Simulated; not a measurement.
# AuI (CsCl type): how the settings move a single-point run

Aim: see which settings change the result for AuI (CsCl type), by how much, and at what cost.

Computed with an electronic-structure code (reference: DFT, PBEsol, all-electron LAPW, scalar-relativistic, unless a step's input says otherwise).

1 further run of the same task is left out (it didn't finish). Runs told in other sessions of the task aren't counted.

### 1 The structure to begin with

Symmetry: Pm-3m, No. 221, cubic system. The conventional cell has a = 2.905 Å, b = 2.905 Å, c = 2.905 Å, α = 90.00°, β = 90.00°, γ = 90.00°. Au (site symmetry m-3m) is surrounded by 8 I at 2.52 Å. I (site symmetry m-3m) is surrounded by 8 Au at 2.52 Å.

As a file:

```xyz
2
Lattice="2.9051 0.0000 0.0000 0.0000 2.9051 0.0000 0.0000 0.0000 2.9051" Properties=species:S:1:pos:R:3 pbc="T T T"
Au    0.0000    0.0000    0.0000
I     1.4525    1.4525    1.4525
```

### 2 The reference run

input.yaml

```yaml
crystal:
  lattice:
    - [2.9050906268, 0.0, 0.0]
    - [0.0, 2.9050906268, 0.0]
    - [0.0, 0.0, 2.9050906268]
  atoms:
    - { symbol: Au, position: [0.0, 0.0, 0.0] }
    - { symbol: I, position: [0.5, 0.5, 0.5] }
kpoints:
  mp_grid: { grid: [12, 12, 12] }
scf:
  occupations: { method: fermi_dirac, width: 0.1 }
hamiltonian:
  xc: pbesol
  pseudopotentials: { kind: all_electron, lapw: { basis_error: 0.001 } }
output:
  forces: true
  stress: true
  eigenvalues: true
  populations: true
```

Run with:

```sh
> dft run input.yaml --threads 1 --pin off --max-ram 2048MiB --backend cpu --events-out ev --progress --plain --runs-dir out
```

Excerpt of the output:

```text
[...]
Basis set: ecut = 332.6791175087883 eV, 341 PW (Γ), exchange–correlation at level 2
[...]
k-points: 84 of 1728
[...]
SCF iter   1: F=—  HF=-710632.825109 eV  |F-HF|=—  |Δ(HF+E_count)|=         —  Δρ=3.57e-2  dr2=3.14e-1  ethr=4.61e-4  ⟨swp⟩=2.8  Hψ=22224  notcnv=0
preconditioner: auto → Kerker (q_TF=auto, 3.234 Å⁻¹)  [metal: Δε(μ)=0.008 eV  Ē_g=17.231 eV  σ=0.100 eV  W_gap=0.02  n_scr=18 (ndim 8)  ℏωp=31.8 eV  f_vac=0.000  D(μ)=1.76/eV (n_scr^D=18)]
[...]
SCF iter   2: F=—  HF=-710632.543469 eV  |F-HF|=—  |Δ(HF+E_count)|=   2.82e-1  Δρ=1.06e-2  dr2=1.48e-2  ethr=2.18e-5  ⟨swp⟩=2.0  Hψ=17625  notcnv=0
[...]
SCF iter   9: F=—  HF=-710632.513729 eV  |F-HF|=—  |Δ(HF+E_count)|=   4.54e-7  Δρ=1.15e-5  dr2=3.30e-8  ethr=9.62e-10  ⟨swp⟩=2.0  Hψ=9966  notcnv=0
SCF iter  10: F=-710632.513729 eV  HF=-710632.513729 eV  |F-HF|=2.33e-10  |Δ(HF+E_count)|=   3.12e-8  Δρ=2.05e-6  dr2=6.61e-10  ethr=4.86e-11  ⟨swp⟩=2.0  Hψ=9966  notcnv=0
[...]
SCF converged after 10 iterations
Free energy (F): -710632.513729 eV
[...]
E sigma→0 (E₀):  -710632.485060 eV
[...]
Fermi energy:    39.453058 eV
[...]
  P = ⅓ Tr σ = 272.9433 GPa (2729.433 kbar)
[...]
```

It took 58 s on 1 thread of Arm Neoverse V1, shared host; peak memory 0.52 GiB.

### 3 Variant: occupations.method cold, occupations.width 0.05, mixing.algorithm anderson, mixing.beta 0.1, hubbard.sites [{species: Au, l: d, u_eff: 3.0}], hubbard.double_counting fll

Edit input.yaml of step 2 so:

```diff
@@ -11,3 +11,4 @@
 scf:
-  occupations: { method: fermi_dirac, width: 0.1 }
+  occupations: { method: cold, width: 0.05 }
+  mixing: { algorithm: anderson, beta: 0.1 }
 hamiltonian:
@@ -15,2 +16,3 @@
   pseudopotentials: { kind: all_electron, lapw: { basis_error: 0.001 } }
+  hubbard: { sites: [{ species: Au, l: d, u_eff: 3.0 }], double_counting: fll }
 output:
```

Run with:

```sh
> dft run input.yaml --threads 1 --pin off --max-ram 2048MiB --backend cpu --events-out ev --progress --plain --runs-dir out
```

The log of the run, cut to the lines that bear on the results:

```text
Au: projections on atomic orbitals take those of the free atom 1s2 2s2 2p6 3s2 3p6 3d10 4s2 4p6 4d10 4f14 5s2 5p6 5d10 6s1, of charge +0.00 (hamiltonian.pseudopotentials.projection_atoms)
I: projections on atomic orbitals take those of the free atom 1s2 2s2 2p6 3s2 3p6 3d10 4s2 4p6 4d10 5s2 5p5, of charge +0.00 (hamiltonian.pseudopotentials.projection_atoms)
LAPW: plane waves up to 9.344 Å⁻¹, error target 1.0e-3 eV per atom; small_component_spin mean_spin; I in spheres of 1.245 Å, 25 of its electrons in bands, Dirac shells []; Au in spheres of 1.271 Å, 43 of its electrons in bands, Dirac shells []
[...]
Pseudopotentials: kind: all_electron
Pseudopotential: Au, LAPW, valence charge 43, Koelling and Harmon's equation, gaussian nucleus
Pseudopotential: I, LAPW, valence charge 25, Koelling and Harmon's equation, gaussian nucleus
Functional definition: PBEsol
[...]
Crystal: 2 atoms, lattice volume = 24.518 Å³
Basis set: ecut = 332.6791175087883 eV, 341 PW (Γ), exchange–correlation at level 2
Bands: 41, of which v1, the nominal top of the filled ones, is band 34 counted from 1 (33 counted from 0)
Symmetry: 48 space group operations
Space group: Pm-3m (ITA 221), of the structure as read, at distance tolerance 2.9e-5 Å
k-points: 84 of 1728
[...]
SCF iter   1: F=—  HF=-710632.118564 eV  |F-HF|=—  |Δ(HF+E_count)|=         —  Δρ=2.73e-2  dr2=1.71e-1  ethr=2.52e-4  ⟨swp⟩=3.0  Hψ=22555  notcnv=0
[...]
SCF iter  13: F=-710631.979202 eV  HF=-710631.979202 eV  |F-HF|=2.56e-9  |Δ(HF+E_count)|=   7.81e-8  S|Δr|=    0.00e0  Δρ=1.45e-5  dr2=2.29e-8  ethr=2.44e-10  ⟨swp⟩=2.0  Hψ=9931  notcnv=0
[...]
SCF converged after 13 iterations
Stability not checked: this state was not tested for a lower state beside it, because cold or Methfessel-Paxton smearing, or corrected tetrahedra, fill the levels in a way that the test cannot read (fill_not_monotonic; see scf.lower_state_search)
Free energy (F): -710631.979202 eV
[...]
E sigma→0 (E₀):  -710631.979200 eV
Entropy (-TS):   -0.000005 eV (-0.002 meV/atom)
Fermi energy:    39.255781 eV
[...]
--- Forces (eV/Å), atoms counted from 1 ---
  atom   1  Au    -0.00000000     0.00000000     0.00000000
  atom   2  I     -0.00000000     0.00000000    -0.00000000
[...]
--- Stress (GPa, compression-positive) ---
      275.840838       0.000000       0.000000
        0.000000     275.840838       0.000000
        0.000000       0.000000     275.840838
  P = ⅓ Tr σ = 275.8408 GPa (2758.408 kbar)
--- Band table (eV; the first three rows and the last of 84) ---
[...]
Occupation matrices written to <dir>
--- Löwdin populations: 2 sites ---
  site symbol       q [e]
     0     Au     78.7455
     1      I     52.7851
  spilling = 0.003557 (of n_electrons = 132.000000)
```

It took 77 s on 1 thread of Arm Neoverse V1, shared host; peak memory 0.57 GiB.

Changing the smearing, mixing, Hubbard U and double counting of the Hubbard term moves the energy by +252.9 meV/atom (σ→0 values), and the pressure goes from 272.9 to 275.8 GPa. Mixing only sets the path, so the shift comes from the other change. The U term adds an energy of its own, so the shift says nothing about which run is better. Cost: 13 SCF cycles against 10.

### 4 Variant: xc revpbe

Edit input.yaml of step 2 so:

```diff
@@ -13,3 +13,3 @@
 hamiltonian:
-  xc: pbesol
+  xc: revpbe
   pseudopotentials: { kind: all_electron, lapw: { basis_error: 0.001 } }
```

Run with:

```sh
> dft run input.yaml --threads 1 --pin off --max-ram 2048MiB --backend cpu --events-out ev --progress --plain --runs-dir out
```

The log of the run, cut to the lines that bear on the results:

```text
Au: projections on atomic orbitals take those of the free atom 1s2 2s2 2p6 3s2 3p6 3d10 4s2 4p6 4d10 4f14 5s2 5p6 5d10 6s1, of charge +0.00 (hamiltonian.pseudopotentials.projection_atoms)
I: projections on atomic orbitals take those of the free atom 1s2 2s2 2p6 3s2 3p6 3d10 4s2 4p6 4d10 5s2 5p5, of charge +0.00 (hamiltonian.pseudopotentials.projection_atoms)
LAPW: plane waves up to 9.343 Å⁻¹, error target 1.0e-3 eV per atom; small_component_spin mean_spin; I in spheres of 1.245 Å, 25 of its electrons in bands, Dirac shells []; Au in spheres of 1.271 Å, 43 of its electrons in bands, Dirac shells []
[...]
[... 3 set-up lines as earlier in the session ...]
Functional definition: revPBE
[...]
SCF iter  10: F=-710870.217868 eV  HF=-710870.217868 eV  |F-HF|=2.33e-10  |Δ(HF+E_count)|=   3.31e-8  Δρ=2.54e-6  dr2=1.09e-9  ethr=6.36e-11  ⟨swp⟩=2.0  Hψ=9967  notcnv=0
[...]
SCF converged after 10 iterations
Free energy (F): -710870.217868 eV
[...]
E sigma→0 (E₀):  -710870.190105 eV
Entropy (-TS):   -0.055526 eV (-27.763 meV/atom)
Fermi energy:    39.693521 eV
[...]
--- Forces (eV/Å), atoms counted from 1 ---
  atom   1  Au    -0.00000000     0.00000000    -0.00000000
  atom   2  I      0.00000000     0.00000000     0.00000000
[...]
--- Stress (GPa, compression-positive) ---
      290.361593      -0.000000       0.000000
       -0.000000     290.361593       0.000000
        0.000000       0.000000     290.361593
  P = ⅓ Tr σ = 290.3616 GPa (2903.616 kbar)
--- Band table (eV; the first three rows and the last of 84) ---
[...]
--- Löwdin populations: 2 sites ---
  site symbol       q [e]
     0     Au     78.7272
     1      I     52.7717
  spilling = 0.003796 (of n_electrons = 132.000000)
```

It took 58 s on 1 thread of Arm Neoverse V1, shared host; peak memory 0.52 GiB.

Total energies don't compare across a change of functional; the pressure goes from 272.9 to 290.4 GPa. At this fixed cell a higher pressure means that this functional prefers a larger volume than the reference.

### 5 Side by side

```tsv
run	ending	energy change	pressure (GPa)	gap (eV)	force (eV/Å)	cycles	time
reference	converged	0	272.9	0.00	0.00	10	58 s
1: occupations.method cold, occupations.width 0.05, mixing.algorithm anderson, mixing.beta 0.1, hubbard.sites [{species: Au, l: d, u_eff: 3.0}], hubbard.double_counting fll	converged	+252.9 meV/atom (σ→0) (Hubbard term changed: no physical gain or loss)	275.8	0.00	0.00	13	77 s
2: xc revpbe	converged	not comparable	290.4	0.00	0.00	10	58 s
```

Residual by cycle in the longest SCF loop of each run; runs are numbered as in the table. The quantity is the density residual dr2, in eV.

```tsv
cycle	reference	run 1	run 2
1	0.314	0.171	0.321
2	0.0148	0.123	0.0175
3	0.0212	0.0211	0.0236
4	0.00546	0.00304	0.00647
5	7.6e-4	0.00954	8.6e-4
6	1.2e-4	0.00179	1.3e-4
8	6.5e-7	2.5e-4	7.9e-7
9	3.3e-8	8.9e-5	4.3e-8
10	6.6e-10	2.2e-5	1.1e-9
11	-	6.7e-7	-
12	-	1.7e-7	-
13	-	2.3e-8	-
```

**Reading.** A changed U is a change of model: its shifts are not errors of convergence. The structure is not at rest: the sound run finds 273 GPa, so these are no properties of the relaxed crystal. 
